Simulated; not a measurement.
# CO on W(110): molecular dynamics, part 3 of 3

Purpose: to see how the atoms of the slab or sheet move when hot. The start is relaxed first. Runs: 120 steps of 1 fs under a Langevin thermostat at 300 K; 170 steps of 1 fs under a Langevin thermostat at 450 K. The slab cell is 2×2, 4 layers thick, and the adsorbate is set down on it by hand.

DFT PBE, plane waves, PAW, scalar-relativistic, no spin polarisation. The steps go on from the part before.

### 11 Positions and forces

Extended XYZ, with forces in eV/Å:

```xyz
18
Lattice="6.320 0.000 0.000 3.160 4.469 0.000 0.000 0.000 17.703" Properties=species:S:1:pos:R:3:forces:R:3 pbc="T T T" time_fs=28.0 T=632 dE=0.0191
W     0.000    2.235    1.000   -0.227   -0.031    0.171
W     3.160    2.235    1.000   -0.014   -0.166    0.022
W     1.580    4.469    1.000   -0.392   -0.272    0.012
W     4.740    4.469    1.000   -0.097   -0.136    0.015
W    -0.068   -0.023    3.090    0.530    0.174    1.034
W     3.105    0.009    3.213    0.381   -0.766   -0.846
W     1.543    2.157    3.159   -0.323    1.516   -0.073
W     4.694    2.205    3.182    0.594    0.835   -0.469
W    -0.035    2.279    5.479    0.299   -0.818   -0.784
W     3.152    2.296    5.365    0.023   -0.375    0.668
W     1.531    4.500    5.379    0.886   -0.072    1.095
W     4.743    4.537    5.409   -0.674   -1.376    0.702
W     0.033   -0.116    7.636    0.168    1.086   -0.698
W     3.346   -0.044    7.679   -0.815    0.196   -1.049
W     1.688    2.123    7.547   -0.730    0.302    0.130
W     4.762    2.224    7.753    0.628    0.237    0.664
C     4.969    2.844    9.709   -0.688   -0.304    1.402
O     4.897    3.036   10.878    0.451   -0.030   -1.996
18
Lattice="6.320 0.000 0.000 3.160 4.469 0.000 0.000 0.000 17.703" Properties=species:S:1:pos:R:3:forces:R:3 pbc="T T T" time_fs=57.0 T=324 dE=0.5037
W     0.000    2.235    1.000    0.106    0.018    0.089
W     3.160    2.235    1.000    0.048   -0.116    0.327
W     1.580    4.469    1.000   -0.613   -0.169   -0.193
W     4.740    4.469    1.000   -0.217    0.186    0.100
W    -0.097    0.004    3.057    1.127    0.077    1.423
W     3.113   -0.010    3.192   -0.028    0.793   -0.536
W     1.540    2.221    3.206    0.566    0.049   -1.196
W     4.777    2.257    3.206   -0.973   -0.093   -0.444
W     0.000    2.288    5.440   -0.775   -1.607    0.110
W     3.151    2.352    5.339    0.806   -1.276    0.907
W     1.487    4.411    5.413    1.752    2.233    0.240
W     4.734    4.590    5.444   -0.664   -1.677    0.117
W     0.042   -0.111    7.654    0.204    1.352   -0.731
W     3.385   -0.105    7.608   -1.413    0.913    0.328
W     1.684    2.133    7.579   -0.773    0.001   -0.110
W     4.710    2.251    7.792    0.652   -0.473    0.630
C     4.783    2.834    9.840    0.185   -0.747   -3.139
O     5.009    3.308   10.850    0.013    0.535    2.078
18
Lattice="6.320 0.000 0.000 3.160 4.469 0.000 0.000 0.000 17.703" Properties=species:S:1:pos:R:3:forces:R:3 pbc="T T T" time_fs=85.0 T=453 dE=0.3150
W     0.000    2.235    1.000    0.193    0.127    0.035
W     3.160    2.235    1.000    0.177    0.094    0.335
W     1.580    4.469    1.000   -0.494    0.000   -0.199
W     4.740    4.469    1.000   -0.340    0.238    0.129
W    -0.090    0.029    3.084    1.275    0.089    0.953
W     3.133   -0.007    3.145   -0.129    1.245    0.431
W     1.567    2.279    3.195    0.628   -0.917   -0.760
W     4.813    2.301    3.225   -1.468   -0.866   -0.816
W    -0.015    2.234    5.420   -0.083   -0.553    0.583
W     3.183    2.341    5.346    0.029   -1.474    0.925
W     1.507    4.407    5.460    1.197    1.924   -0.527
W     4.717    4.559    5.455   -0.098   -1.000   -0.127
W     0.072   -0.054    7.655   -0.176    0.928   -0.353
W     3.356   -0.091    7.572   -1.354    0.768    1.152
W     1.634    2.153    7.627   -0.493   -0.019   -0.818
W     4.657    2.245    7.854    1.002   -1.278   -2.776
C     4.771    2.959    9.645    0.390    0.851    2.104
O     4.928    3.350   10.741   -0.257   -0.154   -0.272
18
Lattice="6.320 0.000 0.000 3.160 4.469 0.000 0.000 0.000 17.703" Properties=species:S:1:pos:R:3:forces:R:3 pbc="T T T" time_fs=113.0 T=758 dE=0.0673
W     0.000    2.235    1.000    0.154    0.291    0.096
W     3.160    2.235    1.000    0.419    0.389   -0.018
W     1.580    4.469    1.000   -0.181    0.206   -0.135
W     4.740    4.469    1.000   -0.366    0.175    0.053
W    -0.053    0.062    3.154    0.986   -0.267   -0.028
W     3.147    0.048    3.103    0.162   -0.339    1.254
W     1.645    2.294    3.137   -0.776   -0.547    0.549
W     4.797    2.316    3.224   -0.431   -0.772   -0.948
W    -0.022    2.149    5.439    0.863    1.498    0.310
W     3.223    2.251    5.385   -1.019   -0.176    0.592
W     1.582    4.473    5.455   -0.086   -0.258   -0.422
W     4.728    4.481    5.454    0.540   -0.246   -0.160
W     0.085    0.025    7.645   -0.572   -0.264   -0.134
W     3.299   -0.016    7.545   -0.975   -0.057    0.945
W     1.566    2.188    7.637    0.086    0.011   -0.953
W     4.625    2.209    7.862    1.650    0.999   -0.426
C     4.875    3.132    9.716   -0.803   -1.104   -0.108
O     4.842    3.327   10.868    0.350    0.460   -0.465
18
Lattice="6.320 0.000 0.000 3.160 4.469 0.000 0.000 0.000 17.703" Properties=species:S:1:pos:R:3:forces:R:3 pbc="T T T" time_fs=142.0 T=499 dE=0.3426
W     0.000    2.235    1.000   -0.010    0.383    0.154
W     3.160    2.235    1.000    0.553    0.612   -0.295
W     1.580    4.469    1.000    0.062    0.275    0.003
W     4.740    4.469    1.000   -0.207    0.136    0.006
W    -0.010    0.102    3.216    0.638   -0.995   -0.951
W     3.173    0.097    3.106    0.183   -1.663    0.977
W     1.685    2.279    3.105   -1.576    0.214    1.379
W     4.763    2.328    3.204    0.480   -0.332   -0.762
W     0.020    2.119    5.486    0.572    2.865   -0.996
W     3.183    2.163    5.451   -0.536    1.507   -0.463
W     1.647    4.552    5.406   -0.957   -2.139    0.497
W     4.767    4.398    5.432    0.437    0.298    0.160
W     0.090    0.102    7.625   -0.829   -1.646    0.214
W     3.208    0.062    7.545    0.095   -1.084    0.805
W     1.509    2.225    7.576    0.646    0.490   -0.182
W     4.662    2.184    7.836    0.348    0.928   -0.219
C     4.680    2.852    9.794    0.258    0.037   -1.648
O     4.887    3.395   10.787   -0.157    0.115    1.321
18
Lattice="6.320 0.000 0.000 3.160 4.469 0.000 0.000 0.000 17.703" Properties=species:S:1:pos:R:3:forces:R:3 pbc="T T T" time_fs=170.0 T=597 dE=0.2832
W     0.000    2.235    1.000   -0.275    0.360    0.256
W     3.160    2.235    1.000    0.252    0.452   -0.089
W     1.580    4.469    1.000    0.284    0.273    0.221
W     4.740    4.469    1.000    0.136    0.223    0.138
W     0.038    0.091    3.235    0.143   -0.732   -1.231
W     3.208    0.074    3.155    0.101   -0.940    0.028
W     1.637    2.279    3.111   -0.848   -0.147    1.100
W     4.732    2.351    3.192    0.556   -1.127   -0.714
W     0.067    2.173    5.493   -0.431    1.289   -1.564
W     3.110    2.141    5.481    0.574    1.364   -1.067
W     1.678    4.536    5.366   -0.698   -1.198    1.170
W     4.840    4.317    5.421   -0.719    1.685    0.603
W     0.079    0.100    7.594   -0.692   -1.490    0.096
W     3.138    0.082    7.582    0.910   -1.229    0.397
W     1.505    2.285    7.537    0.729   -0.083    0.716
W     4.706    2.159    7.774    0.081    1.324    0.184
C     4.799    2.871    9.684    0.079    1.049    2.194
O     4.876    3.306   10.797   -0.182   -1.073   -2.440
```

Reading of run 2. Against a set 450 K the second half averages 601 K with a spread of 108 K (in equilibrium 14 atoms would scatter by about 98 K, over a far longer run). No atom gets farther than 0.50 Å from its start, with the drift of the whole removed, against a typical distance of 2.6 Å between sites at the start.

### 12 Results

This closing draws on all 3 parts.

| quantity | value |
| --- | --- |
| relaxation of the start | 9 moves, 1.291 eV lower |
| run 1: length | 120 steps of 1 fs |
| run 1: temperature, first and last step | 300 and 174 K |
| run 1: temperature, second half | mean 266 K, from 166 to 352 K |
| run 1: potential energy, second half | +23 meV/atom from this run's first step |
| run 1: mean square displacement, second half | O 0.033, C 0.022, W 0.006 Å² |
| run 2: length | 170 steps of 1 fs |
| run 2: temperature, first and last step | 450 and 597 K |
| run 2: temperature, second half | mean 601 K, from 424 to 779 K |
| run 2: potential energy, second half | +13 meV/atom from this run's first step |
| run 2: mean square displacement, second half | O 0.208, C 0.108, W 0.023 Å² |

What this shows: Mean temperatures of the second halves: 266 K, 601 K. In the last run: no atom gets farther than 0.50 Å from its start, with the drift of the whole removed, against a typical distance of 2.6 Å between sites at the start. A run of 170 fs with 18 atoms shows the motion but fixes no equilibrium value. Accuracy level and mesh were kept low to afford the steps.

Wall times with 18 atoms in the input: PBE relaxation, 80 s; PBE dynamics run (2 runs), 11 to 16 min each. They ran on 2 threads (processor not recorded). Launch command: `dft run input.yaml --threads 2 --pin off --max-ram 5120MiB --backend cpu --events-out ev --progress --plain --runs-dir out`. Each time covers all that its run computed. The program was a development build.
